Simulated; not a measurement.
# CH5BO2: the cost of one run

The runs use an electronic-structure code, Gaussian basis; PBE0-D4/def2-TZVP structures, single points in def2-TZVPP, no counterpoise correction.

Levels: SPW92, PBE-D4, BLYP-D4, r2SCAN-D4, B97M-V, PBE0-D4, B3LYP-D4, r2SCAN0-D4, BHLYP-D4, CAM-B3LYP-D4, wB97X-V, wB97M-V, B2PLYP, PBE-QIDH, RPA on PBE, Hartree-Fock, MP2, CCSD, CCSD(T).

Correlated methods freeze the cores. B3LYP uses VWN-RPA correlation. B2PLYP carries no dispersion term here.

94 further runs of the same task are left out: 94 set aside as unsound or not needed. Runs told in other sessions of the task aren't counted.

### 1 The starting structure

The complex: 12 atoms, charge 0, spin multiplicity 1.

Atoms are counted from 1 here; the program's logs count them from 0.

Bond lengths: B1–C2 1.566 Å, B1–O3 1.367 Å, B1–O4 1.372 Å, C2–H7 1.096 Å, C2–H8 1.092 Å, C2–H9 1.093 Å, O3–H10 0.958 Å, O4–H11 0.962 Å, H5–O6 0.959 Å, O6–H12 0.967 Å. Angles: C2–B1–O3 124.8°, C2–B1–O4 119.1°, O3–B1–O4 116.1°, B1–C2–H7 109.5°, B1–C2–H8 111.4°, B1–C2–H9 113.0°, H7–C2–H8 107.0°, H7–C2–H9 106.9°, H8–C2–H9 108.7°, B1–O3–H10 113.5°, B1–O4–H11 112.2°, H5–O6–H12 104.9°.

Coordinates:

```mol
CH7BO3
  3D, bonds by distance, orders not assigned

 12 10  0  0  0  0  0  0  0  0999 V2000
   -0.6836   -0.6566   -0.1216 B   0  0
    0.6161   -0.8782    0.7242 C   0  0
   -1.5780   -1.6370   -0.4492 O   0  0
   -0.9882    0.6074   -0.5587 O   0  0
    1.1953    2.9562    0.0961 H   0  0
    1.2942    2.3838   -0.6668 O   0  0
    0.3876   -0.7462    1.7877 H   0  0
    1.3864   -0.1474    0.4703 H   0  0
    1.0336   -1.8816    0.6102 H   0  0
   -1.3274   -2.5053   -0.1304 H   0  0
   -1.8095    0.6317   -1.0590 H   0  0
    0.4736    1.8735   -0.7027 H   0  0
  1  2  8  0
  1  3  8  0
  1  4  8  0
  2  7  8  0
  2  8  8  0
  2  9  8  0
  3 10  8  0
  4 11  8  0
  5  6  8  0
  6 12  8  0
M  END
```

Its parts: CH5BO2 holds atoms 1, 2, 3, 4, 7, 8, 9, 10, 11; H2O holds atoms 5, 6, 12. Each part counts its atoms afresh in its own runs.

### 2 Relaxing CH5BO2 alone

File relax-a/in.yaml:

```yaml
crystal:
  periodic: [false, false, false]
  atoms:
    - {symbol: B, position_ang: [-0.683623, -0.656618, -0.121622]}
    - {symbol: C, position_ang: [0.616141, -0.878243, 0.724156]}
    - {symbol: O, position_ang: [-1.578013, -1.636993, -0.449205]}
    - {symbol: O, position_ang: [-0.988180, 0.607431, -0.558704]}
    - {symbol: H, position_ang: [0.387582, -0.746246, 1.787736]}
    - {symbol: H, position_ang: [1.386380, -0.147387, 0.470264]}
    - {symbol: H, position_ang: [1.033553, -1.881607, 0.610166]}
    - {symbol: H, position_ang: [-1.327379, -2.505336, -0.130400]}
    - {symbol: H, position_ang: [-1.809536, 0.631659, -1.058997]}
basis:
  gaussian: {orbitals: def2-TZVP}
hamiltonian: {xc: pbe0, dispersion: d4}
relax: {f_tol: 0.005, max_steps: 200}
```

Command:

```
dft run in.yaml --threads 8 --pin off --events-out ev --progress --plain --max-ram 19148MiB
```

**Question.** How long does this run take on 8 threads of Arm Neoverse V2, shared host?

About 25 s.
